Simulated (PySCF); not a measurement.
# C3H8OSi: runs on many settings, part 2 of 2

PySCF 2.14.0. Atoms count from 0. Earlier steps stand in the parts before.

### Step 5. Ultraviolet spectrum: PBE/def2-SVPD

Job settings and geometry (Å):

```
{"job": {"kind": "uv", "xc": "PBE", "basis": "def2-SVPD", "nstates": 25, "ntriplets": 2, "tda": true, "scf": {"max_cycle": 5}}, "charge": 0, "multiplicity": 1}
Si     1.828543     0.214609     0.281999
C      0.369022    -0.401678    -0.773945
C     -0.881860    -0.587777     0.041380
C     -1.785327     0.529645     0.318413
O     -2.123467    -0.475311    -0.595446
H      2.999871     0.345699    -0.583851
H      2.095823    -0.750774     1.349370
H      1.485749     1.509528     0.871632
H      0.621452    -1.350988    -1.249553
H      0.158020     0.303797    -1.578984
H     -0.831579    -1.384744     0.781748
H     -2.366640     0.547023     1.233377
H     -1.573997     1.501458    -0.113869
```

Method: TDA PBE/def2-SVPD, vertical, gas phase, core orbitals frozen in the response.

What it wrote:

```text
final grid: 99736 points
cycle   1  E = -483.0915160907  dE =  4.229e-01  |g| = 6.193e-01  |ddm| = 4.855e+00
cycle   2  E = -482.7764892956  dE =  3.150e-01  |g| = 1.366e+00  |ddm| = 2.387e+00
cycle   3  E = -483.1718360172  dE = -3.953e-01  |g| = 1.882e-01  |ddm| = 1.824e+00
cycle   4  E = -483.1785057132  dE = -6.670e-03  |g| = 7.596e-02  |ddm| = 2.899e-01
cycle   5  E = -483.1798696877  dE = -1.364e-03  |g| = 1.553e-02  |ddm| = 1.173e-01
SCF not converged, last energy = -483.1798696877
```

It took 11 s on 1 thread of Intel Xeon Platinum 8259CL at 2.50GHz, shared host; peak memory 0.52 GiB.

**What went wrong.** The cap of 5 cycles ended the SCF at a gradient of 1.6e-02. The remedy is to raise the cap. Numbers printed on the way are no properties of the molecule.

### Step 6. J couplings: B3LYP/6-31++G** in dimethylsulfoxide

Settings changed since step 5:

```diff
@@ -1,2 +1,2 @@
-{"job": {"kind": "uv", "xc": "PBE", "basis": "def2-SVPD", "nstates": 25, "ntriplets": 2, "tda": true, "scf": {"max_cycle": 5}}, "charge": 0, "multiplicity": 1}
+{"job": {"kind": "j", "xc": "B3LYP", "basis": "6-31++G**", "solvent": "dimethylsulfoxide"}, "charge": 0, "multiplicity": 1}
 Si     1.828543     0.214609     0.281999
```

With the program's defaults for keys left out, this is: B3LYP/6-31++G** indirect spin-spin coupling, non-relativistic, IEF-PCM dimethylsulfoxide.

What it wrote:

```text
coarse grid: 10928 points
cycle   1  E = -483.8041005986  dE =  5.282e-01  |g| = 5.655e-01  |ddm| = 4.036e+00
cycle   2  E = -483.7021906299  dE =  1.019e-01  |g| = 9.223e-01  |ddm| = 3.478e+00
cycle   3  E = -483.8702483434  dE = -1.681e-01  |g| = 9.453e-02  |ddm| = 2.402e+00
cycle   4  E = -483.8718336611  dE = -1.585e-03  |g| = 3.889e-02  |ddm| = 1.737e-01
cycle   5  E = -483.8722083571  dE = -3.747e-04  |g| = 5.124e-03  |ddm| = 6.726e-02
cycle   6  E = -483.8722135996  dE = -5.243e-06  |g| = 2.368e-03  |ddm| = 1.493e-02
final grid: 99736 points
cycle   7  E = -483.8195877686  dE = -2.071e-05  |g| = 5.455e-03  |ddm| = 7.840e-02
cycle   8  E = -483.8195810710  dE =  6.698e-06  |g| = 7.658e-03  |ddm| = 2.851e-02
cycle   9  E = -483.8195953566  dE = -1.429e-05  |g| = 8.046e-04  |ddm| = 1.446e-02
cycle  10  E = -483.8195954802  dE = -1.235e-07  |g| = 1.737e-04  |ddm| = 2.158e-03
cycle  11  E = -483.8195954856  dE = -5.473e-09  |g| = 5.838e-05  |ddm| = 3.817e-04
cycle  12  E = -483.8195954864  dE = -7.984e-10  |g| = 1.472e-05  |ddm| = 1.534e-04
converged SCF energy = -483.8195954864

Indirect spin-spin couplings (Hz)
  i      j    bonds     total        FC       PSO       DSO        SD
  0 Si   1 C    1    -51.549   -51.341     1.210    -0.082    -1.336
  0 Si   2 C    2     -1.454    -1.499     0.007    -0.025     0.063
  0 Si   3 C    3     -1.464    -1.492     0.019     0.004     0.005
  0 Si   4 O    3      1.848     2.024    -0.110    -0.029    -0.037
  0 Si   5 H    1   -176.391  -176.536     0.720    -0.157    -0.419
  0 Si   6 H    1   -175.314  -175.447     0.717    -0.169    -0.415
  0 Si   7 H    1   -177.460  -177.574     0.704    -0.176    -0.414
  0 Si   8 H    2      4.908     4.757     0.172     0.129    -0.149
  0 Si   9 H    2      5.767     5.606     0.186     0.116    -0.141
  0 Si  10 H    3     -0.355    -0.410    -0.004     0.014     0.046
  0 Si  11 H    4     -0.451    -0.519    -0.087     0.127     0.028
  0 Si  12 H    4      0.156     0.129     0.000    -0.009     0.037
  1 C    2 C    1     56.557    57.171    -0.890     0.276         -
  1 C    3 C    2      0.487     0.540    -0.040    -0.013         -
  1 C    4 O    2     -1.753    -1.865     0.101     0.010         -
  1 C    5 H    2      4.120     4.317    -0.035    -0.163         -
  1 C    6 H    2      2.331     2.522    -0.014    -0.177         -
  1 C    7 H    2      2.504     2.698    -0.023    -0.171         -
  1 C    8 H    1    144.058   141.988     1.168     0.902         -
  1 C    9 H    1    146.741   144.695     1.098     0.949         -
  1 C   10 H    2      7.252     7.287     0.099    -0.133         -
  1 C   11 H    3      0.448     0.566     0.319    -0.436         -
  1 C   12 H    3      1.394     1.301     0.018     0.075         -
  2 C    3 C    1     40.378    40.609    -0.471     0.240         -
  2 C    4 O    1     17.713    17.610     0.228    -0.125         -
  2 C    5 H    3      8.613     8.836     0.097    -0.320         -
  2 C    6 H    3      1.043     0.986    -0.055     0.112         -
  2 C    7 H    3      0.384     0.352    -0.046     0.078         -
  2 C    8 H    2     -5.686    -5.653    -0.091     0.058         -
  2 C    9 H    2     -5.720    -5.808     0.047     0.041         -
  2 C   10 H    1    183.654   182.520    -0.063     1.197         -
  2 C   11 H    2     -1.715    -1.696     0.302    -0.322         -
  2 C   12 H    2     -1.841    -1.831     0.275    -0.286         -
  3 C    4 O    1     15.407    16.176    -0.662    -0.108         -
  3 C    7 H    4      0.211     0.108    -0.081     0.185         -
  3 C    8 H    3      8.342     8.552     0.272    -0.482         -
  3 C    9 H    3      1.354     1.277     0.026     0.052         -
  3 C   10 H    2     -1.636    -1.591     0.263    -0.308         -
  3 C   11 H    1    183.441   182.504     0.006     0.932         -
  3 C   12 H    1    185.788   184.844    -0.029     0.972         -
  4 O    5 H    4     -0.609    -0.707    -0.057     0.156         -
  4 O    7 H    4      0.160     0.121    -0.078     0.117         -
  4 O    8 H    3     -0.057     0.003    -0.140     0.079         -
  4 O    9 H    3     -2.002    -1.917    -0.042    -0.042         -
  4 O   10 H    2     -5.408    -4.958    -0.632     0.182         -
  4 O   11 H    2     -4.718    -4.042    -0.897     0.221         -
  4 O   12 H    2     -4.887    -4.259    -0.836     0.208         -
  5 H    6 H    2      2.780     4.459     0.544    -2.223         -
  5 H    7 H    2      3.559     5.246     0.525    -2.213         -
  5 H    8 H    3      0.793     0.969     0.137    -0.313         -
  5 H    9 H    3      0.920     1.119     0.100    -0.299         -
  5 H   10 H    4     -1.115    -0.220     0.510    -1.405         -
  5 H   11 H    5     -0.695    -0.046     0.555    -1.204         -
  5 H   12 H    5     -0.484     0.012     0.193    -0.689         -
  6 H    7 H    2      4.008     5.618     0.485    -2.096         -
  6 H    8 H    3      0.744     0.988     0.194    -0.438         -
  6 H    9 H    3      7.912     9.285     0.954    -2.327         -
  6 H   10 H    4      0.542     0.059    -0.527     1.009         -
  6 H   12 H    5     -0.428     0.056     0.356    -0.841         -
  7 H    8 H    3      7.392     8.767     0.981    -2.355         -
  7 H    9 H    3      1.014     1.230     0.117    -0.334         -
  7 H   10 H    4     -0.364    -0.058     0.283    -0.589         -
  7 H   12 H    5      0.742     0.199    -0.569     1.113         -
  8 H    9 H    2    -15.798   -15.814     1.845    -1.829         -
  8 H   10 H    3      3.666     3.568     0.277    -0.179         -
  8 H   11 H    4      0.637     1.209     1.339    -1.911         -
  8 H   12 H    4     -0.984    -0.508     1.117    -1.593         -
  9 H   10 H    3      8.237     9.075     1.911    -2.750         -
  9 H   11 H    4     -0.610    -0.101     1.259    -1.768         -
  9 H   12 H    4      0.505    -0.078    -0.909     1.492         -
 10 H   11 H    3      3.395     3.411     0.274    -0.290         -
 10 H   12 H    3      0.445     1.369     2.048    -2.971         -
 11 H   12 H    2      2.344     3.066     2.202    -2.924         -
```

Run time: 18 s. Hardware: 1 thread of Intel Xeon Platinum 8259CL at 2.50GHz, shared host; peak memory 0.75 GiB.

The basis is not made for couplings: without tight functions at the nuclei these values are rough.

Couplings of 1 Hz or more, nine at most for each number of bonds, with means over like pairs (isotopes 13C, 1H, 17O, 29Si):

```csv
pair,bonds,J (Hz),Fermi contact (Hz),dihedral (°)
C3–H12,1,185.8,184.8,–
C2–H10,1,183.7,182.5,–
C3–H11,1,183.4,182.5,–
Si0–H5,1,-176.4,-176.5,–
C1–H9,1,146.7,144.7,–
C1–H8,1,144.1,142.0,–
C1–C2,1,56.6,57.2,–
Si0–C1,1,-51.5,-51.3,–
C2–C3,1,40.4,40.6,–
H8–H9,2,-15.8,-15.8,–
C1–H10,2,7.3,7.3,–
Si0–H9,2,5.8,5.6,–
C2–H9,2,-5.7,-5.8,–
C2–H8,2,-5.7,-5.7,–
O4–H10,2,-5.4,-5.0,–
Si0–H8,2,4.9,4.8,–
O4–H12,2,-4.9,-4.3,–
O4–H11,2,-4.7,-4.0,–
C3–H8,3,8.3,8.6,-153
H9–H10,3,8.2,9.1,171
H8–H10,3,3.7,3.6,56
H10–H11,3,3.4,3.4,0
C2–H5,3,3.3,3.4,–
H5–H9,3,3.3,3.9,–
H5–H8,3,3.0,3.6,–
O4–H9,3,-2.0,-1.9,31
Si0–O4,3,1.8,2.0,153
```

The spin-dipole term was solved for some atoms only; pairs without it lack that part.

The response was solved for the nuclei of C, H, Si alone, so couplings that need other nuclei can be missing.

Quadrupole couplings from the field gradients of the same density:

```csv
atom,isotope,eQq/h (MHz),η
O4,17O,11.6,0.16
```

Joined with the shifts from before (HF/pcSseg-1, unscaled), the couplings predict the line list below for 400 MHz.

1H NMR δ 3.62 (t, J = 3.1 Hz, 3H), 2.43 (m, 1H), 2.43 (m, 1H), 2.03 (dd, J = 2.3, 1.0 Hz, 1H), 1.52 (m, 1H), 0.34 (m, 1H).

### Step 7. Outcome

The summary covers parts 1 to 2.

```
                                                            quantity                                            value
                             lowest singlet (CAM-B3LYP/ANO-RCC-VDZP)                      7.40 eV (168 nm), f = 0.020
                            brightest single state of those computed                      state 5, 8.53 eV, f = 0.055
                                13C shifts against TMS (HF/pcSseg-1)                             40.6, 38.9, 13.6 ppm
1H shifts against TMS (HF/pcSseg-1, means over atoms taken as alike)           3.62, 2.43, 2.43, 2.03, 1.52, 0.34 ppm
                               29Si shifts against TMS (HF/pcSseg-1)                                        -63.9 ppm
                                17O shifts against H2O (HF/pcSseg-1)                                        -11.1 ppm
                     largest coupling of the table (B3LYP/6-31++G**)                         1J(C,H) C3–H12, 185.8 Hz
                                       property runs in this session  5, of which 1 failed and 1 gave unsound results
```

What this shows: The lowest singlet, at 7.40 eV, is HOMO→LUMO 0.87 and is weak; of the 6 states computed, the strongest absorption comes from state 5 at 8.53 eV. The basis of CAM-B3LYP/ANO-RCC-VDZP has no diffuse functions, so Rydberg states are missing and the high states are unreliable. At HF/pcSseg-1: The widest tensor belongs to O4: span 278 ppm, with a paramagnetic part of -53 ppm. Of the pairs tabulated at B3LYP/6-31++G**, C3–H12 couples most strongly (185.8 Hz; Fermi contact 184.8 Hz). Couplings across rotatable bonds belong to this one conformer; where others are populated, the observed values are averages. Couplings from bases without tight functions are rough.
